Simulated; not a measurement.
# BaP: which structure is lowest, part 2 of 2

Aim: relax 2 candidate structures of BaP by the same steps and rank them by energy.

DFT PBE, scalar-relativistic, plane waves, PAW. The steps go on from the part before.

### 4 Full relaxation (candidate A)

input.yaml

```yaml
crystal:
  lattice:
    - [7.9977695062, 0.0, 0.0]
    - [-3.9988847531, 6.926271566, 0.0]
    - [0.0, 0.0, 4.3591429953]
  atoms:
    - { symbol: Ba, position: [0.5, 0.0, 0.0] }
    - { symbol: Ba, position: [0.5, 0.5, 0.0] }
    - { symbol: Ba, position: [0.0, 0.5, 0.0] }
    - { symbol: P, position: [0.0, 0.0, 0.0] }
    - { symbol: P, position: [0.3333333333, 0.6666666667, 0.5] }
    - { symbol: P, position: [0.6666666667, 0.3333333333, 0.5] }
basis:
  ecutwfc: 420
kpoints:
  mp_grid: { grid: [6, 6, 10] }
hamiltonian:
  xc: pbe
scf:
  occupations: { method: gaussian, width: 0.1 }
output:
  forces: true
  stress: true
  eigenvalues: true
relax:
  adjacent_minimum: "off"
  f_tol: 0.01
  max_steps: 80
  cell: { stress_tol: 0.05 }
```

On the command line:

```bash
$ dft run input.yaml --threads 1 --pin off --max-ram 2560MiB --backend cpu --events-out ev --progress --plain --runs-dir out
```

The program printed, cut to the lines that bear on the results:

```text
Warning: RAYON_NUM_THREADS=1 ignored (pool sized by the plan → 1); use --threads N
[...]
Pseudopotentials: kind: paw
Pseudopotential: Ba, paw, valence charge 10, recommended cutoff 420 eV (normal), Ba.paw
Pseudopotential: P, paw, valence charge 5, recommended cutoff 420 eV (normal), P.paw
Functional definition: PBE
[...]
Crystal: 6 atoms, lattice volume = 241.474 Å³
Basis set: ecut = 420 eV, 4749 PW (Γ), exchange–correlation on 108×108×60 points (8 copies of the dense FFT grid, shifted against one another)
Bands: 29, of which v1, the nominal top of the filled ones, is band 23 counted from 1 (22 counted from 0)
Symmetry: 24 space group operations
Space group: P6/mmm (ITA 191), of the structure as read, at distance tolerance 6.2e-5 Å
k-points: 42 of 360
[...]
SCF iter   1: F=—  HF=-20117.664952 eV  |F-HF|=—  |Δ(HF+E_count)|=         —  Δρ=1.04e-2  dr2=1.83e0  ethr=1.77e-3  ⟨swp⟩=12.4  Hψ=8176  notcnv=0  defer=1
[...]
--- Stress (GPa, compression-positive) ---
        0.003159      -0.000000       0.000000
       -0.000000       0.003159       0.000000
        0.000000       0.000000      -0.000317
  P = ⅓ Tr σ = 0.0020 GPa (0.020 kbar)
--- Band table (eV; the first three rows and the last of 42) ---
[... band rows left out ...]
[...]
--- Relaxed structure (3 steps of the walk, 3 accepted, 1 SCFs on fresh bases) ---
  F+E_penalty+E_count = -20117.57570543 eV   max|allowed force component| = 2.062e-17 eV/Å   (the final SCF, on the basis selected at the relaxed cell)
  cell:  # Å, volume = 242.1117 Å³
    - [8.043131934973642, 0.0, 0.0]
    - [-4.021565967486821, 6.965556581677062, 0.0]
    - [0.0, 0.0, 4.321501878153497]
  atoms:
    - { symbol: Ba, position: [0.5, 1.2937586927433422e-35, 0.0] }
    - { symbol: Ba, position: [0.5, 0.5, 0.0] }
    - { symbol: Ba, position: [0.0, 0.5, 0.0] }
    - { symbol: P, position: [-7.995605732864467e-35, 4.306092365399483e-35, 0.0] }
    - { symbol: P, position: [0.3333333333333333, 0.6666666666666667, 0.5] }
    - { symbol: P, position: [0.6666666666666667, 0.33333333333333326, 0.5] }
```

Wall time 88 s (1 thread of Arm Neoverse V2, shared host); peak memory 0.57 GiB.

The steps of the relaxation:

```csv
step,energy from step 1 (eV/cell),largest force component (eV/Å),pressure (GPa),volume (Å³)
1,0.0000,0.0000,-0.03,241.47
2,-0.0015,0.0000,0.04,241.19
3,-0.0022,0.0000,0.00,242.11
4,-0.0022,0.0000,0.00,242.11
```

Step 1 is the start. Step 4 repeats the geometry before it on a plane-wave basis chosen anew for that cell, so its energy need not be comparable with the rows above.

|  | before | after | change |
| --- | --- | --- | --- |
| a (Å) | 7.998 | 8.043 | +0.6 % |
| b (Å) | 7.998 | 8.043 | +0.6 % |
| c (Å) | 4.359 | 4.322 | -0.9 % |
| volume (Å³/atom) | 40.25 | 40.35 | +0.3 % |
| shortest distance (Å) | 3.175 | 3.172 | -0.1 % |
| space group (0.01 Å) | P6/mmm | P6/mmm | same |

The run keeps the 24 symmetry operations of the start, so it could not have lowered the symmetry.

### 5 Candidate B: NaTl (B32) type (Fd-3m, No. 227)

It takes space group Fd-3m (No. 227, cubic). Conventional cell: a = 7.786 Å, b = 7.786 Å, c = 7.786 Å, α = 90.00°, β = 90.00°, γ = 90.00°. Ba (site symmetry -43m) is surrounded by 4 Ba at 3.37 Å and 4 P at 3.37 Å. Around P (site symmetry -43m) lie 4 Ba at 3.37 Å and 4 P at 3.37 Å.

```cif
data_structure
_symmetry_space_group_name_H-M 'Fd-3m:1'
_symmetry_Int_Tables_number 227
_cell_length_a 7.7863
_cell_length_b 7.7863
_cell_length_c 7.7863
_cell_angle_alpha 90.000
_cell_angle_beta 90.000
_cell_angle_gamma 90.000
_cell_volume 472.05
loop_
_atom_site_label
_atom_site_type_symbol
_atom_site_symmetry_multiplicity
_atom_site_Wyckoff_symbol
_atom_site_fract_x
_atom_site_fract_y
_atom_site_fract_z
_atom_site_occupancy
Ba1 Ba 8 a 0.50000 0.00000 0.50000 1
P1 P 8 b 0.00000 0.00000 0.50000 1
```

### 6 Probe: one point at the start (candidate B)

input.yaml

```yaml
crystal:
  lattice:
    - [0.0, 3.8931362765, 3.8931362765]
    - [3.8931362765, 0.0, 3.8931362765]
    - [3.8931362765, 3.8931362765, 0.0]
  atoms:
    - { symbol: Ba, position: [0.5, 0.5, 0.5] }
    - { symbol: Ba, position: [0.75, 0.75, 0.75] }
    - { symbol: P, position: [0.0, 0.0, 0.0] }
    - { symbol: P, position: [0.25, 0.25, 0.25] }
basis:
  ecutwfc: 420
kpoints:
  mp_grid: { grid: [4, 4, 4] }
hamiltonian:
  xc: pbe
scf:
  occupations: { method: gaussian, width: 0.1 }
  lower_state_search: "off"
output:
  forces: true
  stress: true
  eigenvalues: true
```

On the command line:

```bash
$ dft run input.yaml --threads 1 --pin off --max-ram 2560MiB --backend cpu --events-out ev --progress --plain --runs-dir out
```

The program printed, cut to the lines that bear on the results:

```text
[...]
SCF converged after 6 iterations
Free energy (F): -13411.015770 eV
[...]
E sigma→0 (E₀):  -13410.999745 eV
Entropy (-TS):   -0.032051 eV (-8.013 meV/atom)
Fermi energy:    8.567243 eV
[...]
--- Forces (eV/Å), atoms counted from 1 ---
  atom   1  Ba     0.00000000    -0.00000000     0.00000000
  atom   2  Ba    -0.00000000    -0.00000000     0.00000000
  atom   3  P     -0.00000000     0.00000000     0.00000000
  atom   4  P      0.00000000    -0.00000000    -0.00000000
[...]
--- Stress (GPa, compression-positive) ---
       -1.910398      -0.000000      -0.000000
       -0.000000      -1.910398      -0.000000
       -0.000000      -0.000000      -1.910398
  P = ⅓ Tr σ = -1.9104 GPa (-19.104 kbar)
--- Band table (eV; the first three rows and the last of 8) ---
  k-point 0: bands = ["-19.9319", "-19.3188", "-5.4601", "-5.4601", "-5.4601", "-4.4193", "-4.4193", "-4.4193", "-1.2515", "0.9806", "6.4956", "6.4956", "6.4956", "8.0353", "8.0353", "8.0353", "8.9331", "8.9331", "11.3690"]
[...]
```

It took 1.8 s on 1 thread of Arm Neoverse V2, shared host; peak memory 0.34 GiB.

The probe gives pressure -1.9 GPa, largest force 0.00 eV/Å, gap on this mesh none (metal). The gap decides the next run's mesh: 10×10×10 points.

### 7 Full relaxation (candidate B)

input.yaml, as its differences from that of step 6:

```diff
@@ -13,3 +13,3 @@
 kpoints:
-  mp_grid: { grid: [4, 4, 4] }
+  mp_grid: { grid: [10, 10, 10] }
 hamiltonian:
@@ -18,3 +18,2 @@
   occupations: { method: gaussian, width: 0.1 }
-  lower_state_search: "off"
 output:
@@ -23 +22,6 @@
   eigenvalues: true
+relax:
+  adjacent_minimum: "off"
+  f_tol: 0.01
+  max_steps: 80
+  cell: { stress_tol: 0.05 }
```

On the command line:

```bash
$ dft run input.yaml --threads 1 --pin off --max-ram 2560MiB --backend cpu --events-out ev --progress --plain --runs-dir out
```

The program printed:

```text
Warning: RAYON_NUM_THREADS=1 ignored (pool sized by the plan → 1); use --threads N
[... 9 set-up lines as earlier in the session ...]
Crystal: 4 atoms, lattice volume = 118.013 Å³
Basis set: ecut = 420 eV, 2277 PW (Γ), exchange–correlation on 80×80×80 points (8 copies of the dense FFT grid, shifted against one another)
Bands: 19, of which v1, the nominal top of the filled ones, is band 15 counted from 1 (14 counted from 0)
Symmetry: 48 space group operations
Space group: Fd-3m (ITA 227), of the structure as read, at distance tolerance 4.9e-5 Å
k-points: 47 of 1000
[... 8 set-up lines as earlier in the session ...]
SCF iter   1: F=—  HF=-13411.012675 eV  |F-HF|=—  |Δ(HF+E_count)|=         —  Δρ=1.19e-3  dr2=1.36e-3  ethr=1.77e-3  ⟨swp⟩=9.9  Hψ=6360  notcnv=0
preconditioner: auto → Kerker (q_TF=auto, 2.171 Å⁻¹)  [metal: Δε(μ)=0.030 eV  Ē_g=9.863 eV  σ=0.100 eV  W_gap=0.17  n_scr=14 (ndim 8)  ℏωp=17.4 eV  f_vac=0.000  D(μ)=3.29/eV (n_scr^D=14)]
SCF iter   2: F=—  HF=-13411.014031 eV  |F-HF|=—  |Δ(HF+E_count)|=   1.36e-3  Δρ=7.44e-4  dr2=4.90e-4  ethr=4.54e-6  ⟨swp⟩=3.0  Hψ=2163  notcnv=0
SCF iter   3: F=—  HF=-13411.014600 eV  |F-HF|=—  |Δ(HF+E_count)|=   5.68e-4  Δρ=1.06e-4  dr2=2.07e-5  ethr=1.63e-6  ⟨swp⟩=2.0  Hψ=1521  notcnv=0
SCF iter   4: F=—  HF=-13411.014601 eV  |F-HF|=—  |Δ(HF+E_count)|=   1.59e-6  Δρ=4.64e-5  dr2=2.78e-6  ethr=6.89e-8  ⟨swp⟩=2.9  Hψ=1703  notcnv=0
iter 5 did not close the SCF: its close was put off for the readings that it lacked (scf_convergence_deferred on its scf_iter line)
SCF iter   5: F=-13411.014602 eV  HF=-13411.014602 eV  |F-HF|=3.41e-8  |Δ(HF+E_count)|=   5.26e-7  Δρ=6.57e-6  dr2=3.64e-8  ethr=9.26e-9  ⟨swp⟩=2.8  Hψ=1507  notcnv=0
SCF iter   6: F=-13411.014602 eV  HF=-13411.014602 eV  |F-HF|=1.67e-9  |Δ(HF+E_count)|=   3.67e-8  Δρ=1.47e-6  dr2=1.95e-9  ethr=1.21e-10  ⟨swp⟩=6.2  Hψ=5369  notcnv=0
SCF 1 converged in 6 iterations: F = -13411.014602 eV  dr2 = 1.95e-9
relax step   1: F+E_penalty+E_count = -13411.01460194 eV  Δ(F+E_penalty+E_count) = +0.000e0 eV  max|allowed force component| = 3.296e-17 eV/Å  Δτ_max = 0.0000 Å  P = -2.057 GPa  Ω = 118.013 Å³  (6 SCF iters, dr2 threshold 1.00e-7 eV, accepted)
Crystal: 4 atoms, lattice volume = 111.845 Å³
Basis set: ecut = 420 eV, 2133 PW (Γ), exchange–correlation on 80×80×80 points (8 copies of the dense FFT grid, shifted against one another)
[... 2 set-up lines as earlier in the session ...]
iter 1 solved again at ethr=6.68e-5 eV; its pass at ethr=3.10e-3 eV (dr2=2.00e-2 eV) is discarded
SCF iter   1: F=—  HF=-13411.062753 eV  |F-HF|=—  |Δ(HF+E_count)|=         —  Δρ=2.54e-3  dr2=1.99e-2  ethr=6.68e-5  ⟨swp⟩=1.7  Hψ=6218  notcnv=0
preconditioner: auto → Kerker (q_TF=auto, 2.191 Å⁻¹)  [metal: Δε(μ)=0.021 eV  Ē_g=9.934 eV  σ=0.100 eV  W_gap=0.12  n_scr=14 (ndim 8)  ℏωp=17.9 eV  f_vac=0.000  D(μ)=3.11/eV (n_scr^D=14)]
SCF iter   2: F=—  HF=-13411.059034 eV  |F-HF|=—  |Δ(HF+E_count)|=   3.72e-3  Δρ=1.34e-3  dr2=5.32e-3  ethr=6.64e-5  ⟨swp⟩=1.9  Hψ=986  notcnv=0
SCF iter   3: F=—  HF=-13411.057745 eV  |F-HF|=—  |Δ(HF+E_count)|=   1.29e-3  Δρ=3.21e-4  dr2=1.98e-4  ethr=1.77e-5  ⟨swp⟩=2.0  Hψ=1138  notcnv=0
SCF iter   4: F=—  HF=-13411.057731 eV  |F-HF|=—  |Δ(HF+E_count)|=   1.45e-5  Δρ=6.64e-5  dr2=5.89e-6  ethr=6.60e-7  ⟨swp⟩=2.2  Hψ=1340  notcnv=0
SCF iter   5: F=-13411.057732 eV  HF=-13411.057732 eV  |F-HF|=2.72e-8  |Δ(HF+E_count)|=   1.19e-6  Δρ=8.85e-6  dr2=4.78e-8  ethr=1.33e-9  ⟨swp⟩=9.7  Hψ=5832  notcnv=0
SCF 2 converged in 5 iterations: F = -13411.057732 eV  dr2 = 4.78e-8
relax step   2: F+E_penalty+E_count = -13411.05773200 eV  Δ(F+E_penalty+E_count) = -4.313e-2 eV  max|allowed force component| = 7.179e-17 eV/Å  Δτ_max = 0.0000 Å  P = -0.068 GPa  Ω = 111.845 Å³  energy of the carried Pulay correction = +2.643e-4 eV  (5 SCF iters, dr2 threshold 4.00e-7 eV, accepted)
Crystal: 4 atoms, lattice volume = 111.646 Å³
iter 1 solved again at ethr=6.94e-8 eV; its pass at ethr=3.10e-3 eV (dr2=2.08e-5 eV) is discarded
SCF iter   1: F=—  HF=-13411.057787 eV  |F-HF|=—  |Δ(HF+E_count)|=         —  Δρ=8.45e-5  dr2=2.22e-5  ethr=6.94e-8  ⟨swp⟩=2.1  Hψ=5847  notcnv=0
preconditioner: auto → Kerker (q_TF=auto, 2.192 Å⁻¹)  [metal: Δε(μ)=0.024 eV  Ē_g=9.946 eV  σ=0.100 eV  W_gap=0.14  n_scr=14 (ndim 8)  ℏωp=17.9 eV  f_vac=0.000  D(μ)=3.09/eV (n_scr^D=14)]
SCF iter   2: F=—  HF=-13411.057782 eV  |F-HF|=—  |Δ(HF+E_count)|=   5.66e-6  Δρ=4.51e-5  dr2=6.08e-6  ethr=6.94e-8  ⟨swp⟩=2.0  Hψ=996  notcnv=0
SCF iter   3: F=—  HF=-13411.057779 eV  |F-HF|=—  |Δ(HF+E_count)|=   2.77e-6  Δρ=1.09e-5  dr2=2.36e-7  ethr=2.03e-8  ⟨swp⟩=2.0  Hψ=1135  notcnv=0
SCF iter   4: F=-13411.057779 eV  HF=-13411.057779 eV  |F-HF|=4.60e-10  |Δ(HF+E_count)|=   1.47e-8  Δρ=2.31e-6  dr2=7.02e-9  ethr=3.86e-11  ⟨swp⟩=5.6  Hψ=5602  notcnv=0
SCF 3 converged in 4 iterations: F = -13411.057779 eV  dr2 = 7.02e-9
relax step   3: F+E_penalty+E_count = -13411.05777892 eV  Δ(F+E_penalty+E_count) = -4.693e-5 eV  max|allowed force component| = 1.411e-16 eV/Å  Δτ_max = 0.0000 Å  P = +0.007 GPa  Ω = 111.646 Å³  energy of the carried Pulay correction = +2.731e-4 eV  (4 SCF iters, dr2 threshold 1.16e-8 eV, accepted)
Initial wavefunctions: pseudopotential atomic-orbital guess (no wavefunctions were taken with the density)
iter 1 solved again at ethr=3.43e-7 eV; its pass at ethr=3.10e-3 eV (dr2=1.03e-4 eV) is discarded
SCF iter   1: F=—  HF=-13411.057594 eV  |F-HF|=—  |Δ(HF+E_count)|=         —  Δρ=1.82e-5  dr2=4.01e-8  ethr=3.43e-7  ⟨swp⟩=3.5  Hψ=8723  notcnv=0
eigensolver tolerance schedule: the retry pair's looser diagonalisation over-reported the residual by 2561.50 of it (diagonalisation noise at 0.39 of the residual, at the tolerance the schedule requests for it); recorded, not acted on — ethr = c·dr2/N_el stays at c = 1.0e-1
preconditioner: auto → Kerker (q_TF=auto, 2.192 Å⁻¹)  [metal: Δε(μ)=0.024 eV  Ē_g=9.947 eV  σ=0.100 eV  W_gap=0.14  n_scr=14 (ndim 8)  ℏωp=17.9 eV  f_vac=0.000  D(μ)=3.09/eV (n_scr^D=14)]
SCF iter   2: F=—  HF=-13411.057592 eV  |F-HF|=—  |Δ(HF+E_count)|=   2.20e-6  Δρ=9.71e-6  dr2=1.28e-8  ethr=1.34e-10  ⟨swp⟩=3.2  Hψ=2060  notcnv=0
SCF iter   3: F=—  HF=-13411.057592 eV  |F-HF|=—  |Δ(HF+E_count)|=   1.18e-7  Δρ=5.24e-7  dr2=2.89e-10  ethr=4.27e-11  ⟨swp⟩=2.0  Hψ=1538  notcnv=0
SCF iter   4: F=—  HF=-13411.057592 eV  |F-HF|=—  |Δ(HF+E_count)|=  2.91e-11  Δρ=2.27e-7  dr2=5.78e-11  ethr=1.00e-12  ⟨swp⟩=9.6  Hψ=5710  notcnv=0
SCF iter   5: F=-13411.057592 eV  HF=-13411.057592 eV  |F-HF|=1.82e-12  |Δ(HF+E_count)|=  1.46e-11  Δρ=4.15e-8  dr2=8.40e-13  ethr=1.00e-12  ⟨swp⟩=4.5  Hψ=3254  notcnv=0
SCF 4 converged in 5 iterations: F = -13411.057592 eV  dr2 = 8.40e-13
relax step   4: F+E_penalty+E_count = -13411.05759228 eV  Δ(F+E_penalty+E_count) = +1.866e-4 eV  max|allowed force component| = 1.480e-16 eV/Å  Δτ_max = 0.0000 Å  P = +0.003 GPa  Ω = 111.646 Å³  stress off target by 3.39e-3 GPa  SCF on the basis re-selected at this cell (its energy is not comparable with the rows above)  (5 SCF iters)
basis re-selected at this cell: Δ(F+E_penalty+E_count) = +1.866e-4 eV, ΔP = -0.004 GPa vs the last step (what re-selecting the basis moved, of the pressure what is left beyond the Pulay correction that the steps carried, after the strain that the cell walked since its last selection, with what the two solves' SCF thresholds leave and, on support functions, any second-order correction that the steps lacked; it is no measure of the basis error at this ecutwfc). This SCF's stress stands 3.39e-3 GPa from its target on what of the cell is left free (relax.cell.stress_tol is 5.00e-2 GPa) and its largest allowed force component is 1.48e-16 eV/Å (relax.f_tol is 1.00e-2 eV/Å): within both
SCF converged after 5 iterations
Free energy (F): -13411.057592 eV
Harris-Foulkes:  -13411.057592 eV  (|F-HF|=1.82e-12)
Internal energy: -13411.042135 eV  (E = F + TS)
E sigma→0 (E₀):  -13411.049864 eV
Entropy (-TS):   -0.015458 eV (-3.864 meV/atom)
Fermi energy:    9.276562 eV
--- Per-component energies (eV) ---
  E_band       = -47.587971
  E_kinetic    = 475.783970
  E_local      = -563.522206  (includes V_loc(G=0)·N_el)
  E_nonlocal   = 182.106612
  E_hartree    = 168.741420
  E_xc         = -458.802640
  E_vxc        = -392.746592  (∫ρ·V_xc dr)
  E_paw        = -11590.478867  (= ΣΔE_a)
  E_vpaw       = -86.692592  (= ΣTr[D̂ρ^β])
  E_aug_tail   = 0.000003  (compensation charges beyond the density's cutoff)
  E_ewald      = -1624.870426
  E_smearing   = -0.015458  (= −TS)
  E_closure    = 0.000000  (closes the sum)
  Σ components = -13411.057592   (vs F -13411.057592, Δ=0.00e0)
--- Forces (eV/Å), atoms counted from 1 ---
  atom   1  Ba     0.00000000     0.00000000     0.00000000
  atom   2  Ba    -0.00000000    -0.00000000     0.00000000
  atom   3  P      0.00000000     0.00000000     0.00000000
  atom   4  P     -0.00000000    -0.00000000    -0.00000000
  max |Σ_I F_I| component: 1.85e-17 eV/Å
--- Stress (GPa, compression-positive) ---
        0.003391      -0.000000      -0.000000
       -0.000000       0.003391      -0.000000
       -0.000000      -0.000000       0.003391
  P = ⅓ Tr σ = 0.0034 GPa (0.034 kbar)
--- Band table (eV; the first three rows and the last of 47) ---
  k-point 0: bands = ["-19.2302", "-18.4962", "-4.7958", "-4.7958", "-4.7958", "-3.6367", "-3.6367", "-3.6367", "-0.8034", "1.6575", "6.9652", "6.9652", "6.9652", "8.6791", "8.6791", "8.6791", "9.4693", "9.4693", "12.4644"]
  k-point 1: bands = ["-19.2175", "-18.5105", "-4.8151", "-4.8151", "-4.8070", "-3.6533", "-3.6134", "-3.6134", "-0.7092", "1.5840", "6.8897", "6.8897", "7.1012", "8.4935", "8.6861", "8.6861", "9.6974", "9.6974", "12.7205"]
  k-point 2: bands = ["-19.1817", "-18.5506", "-4.8623", "-4.8623", "-4.8503", "-3.6640", "-3.5560", "-3.5560", "-0.4802", "1.4013", "6.7384", "6.7384", "7.1853", "8.5304", "8.6960", "8.6960", "10.2964", "10.2964", "12.6815"]
  k-point 46: bands = ["-18.8744", "-18.8744", "-5.2086", "-5.2086", "-4.2277", "-4.2277", "-3.2373", "-3.2373", "0.4403", "0.4403", "6.7037", "6.7037", "8.4082", "8.4082", "9.2570", "9.2570", "11.4349", "11.4349", "12.0340"]
--- Relaxed structure (3 steps of the walk, 3 accepted, 1 SCFs on fresh bases) ---
  F+E_penalty+E_count = -13411.05759228 eV   max|allowed force component| = 1.480e-16 eV/Å   (the final SCF, on the basis selected at the relaxed cell)
  cell:  # Å, volume = 111.6456 Å³
    - [-6.464753266736281e-34, 3.8218228526925007, 3.8218228526925007]
    - [3.821822852692501, 1.4012273090462871e-34, 3.8218228526925007]
    - [3.821822852692501, 3.8218228526925007, 5.413832784951563e-35]
  atoms:
    - { symbol: Ba, position: [0.5, 0.5, 0.5] }
    - { symbol: Ba, position: [0.7500000000000002, 0.75, 0.7499999999999999] }
    - { symbol: P, position: [-7.774758888734563e-35, 1.9008544722995603e-34, 3.67803423816689e-35] }
    - { symbol: P, position: [0.25, 0.25, 0.25] }
```

Wall time 31 s (1 thread of Arm Neoverse V2, shared host); peak memory 0.42 GiB.

The steps of the relaxation:

```
step  E - E(step 1) (eV/cell)  largest force component (eV/Å)  pressure (GPa)  volume (Å³)
   1                   0.0000                          0.0000           -2.06       118.01
   2                  -0.0431                          0.0000           -0.07       111.85
   3                  -0.0432                          0.0000            0.01       111.65
   4                  -0.0430                          0.0000            0.00       111.65
```

Step 1 is the start. Step 4 repeats the geometry before it on a plane-wave basis chosen anew for that cell, so its energy need not be comparable with the rows above.

Lengths and angles in the start's conventional setting:

|  | before | after | change |
| --- | --- | --- | --- |
| a (Å) | 7.786 | 7.644 | -1.8 % |
| b (Å) | 7.786 | 7.644 | -1.8 % |
| c (Å) | 7.786 | 7.644 | -1.8 % |
| volume (Å³/atom) | 29.50 | 27.91 | -5.4 % |
| shortest distance (Å) | 3.372 | 3.310 | -1.8 % |
| space group (0.01 Å) | Fd-3m | Fd-3m | same |

Forces and stress were held to the start's 48 operations: a distortion of lower symmetry was not tested.

### 8 Ranking

The summary covers parts 1 to 2.

Formation energies count from the elements, computed with the same settings in runs not shown here.

```
candidate                             start  space group at the end  atoms  volume (Å³/atom)  energy above the lowest (meV/atom)  gap on the mesh (eV)  formation energy (eV/atom)
        A       CoSn type (P6/mmm, No. 191)                  P6/mmm      6             40.35                                 0.0                  0.00                      -0.316
        B  NaTl (B32) type (Fd-3m, No. 227)                   Fd-3m      4             27.91                               160.1                  0.00                      -0.156
```

**Reading.** A (P6/mmm) is lowest, 160 meV/atom under B. The ranking holds among these candidates alone. With -0.32 eV/atom the lowest lies under the elements, which doesn't yet make it stable against other compounds of them.
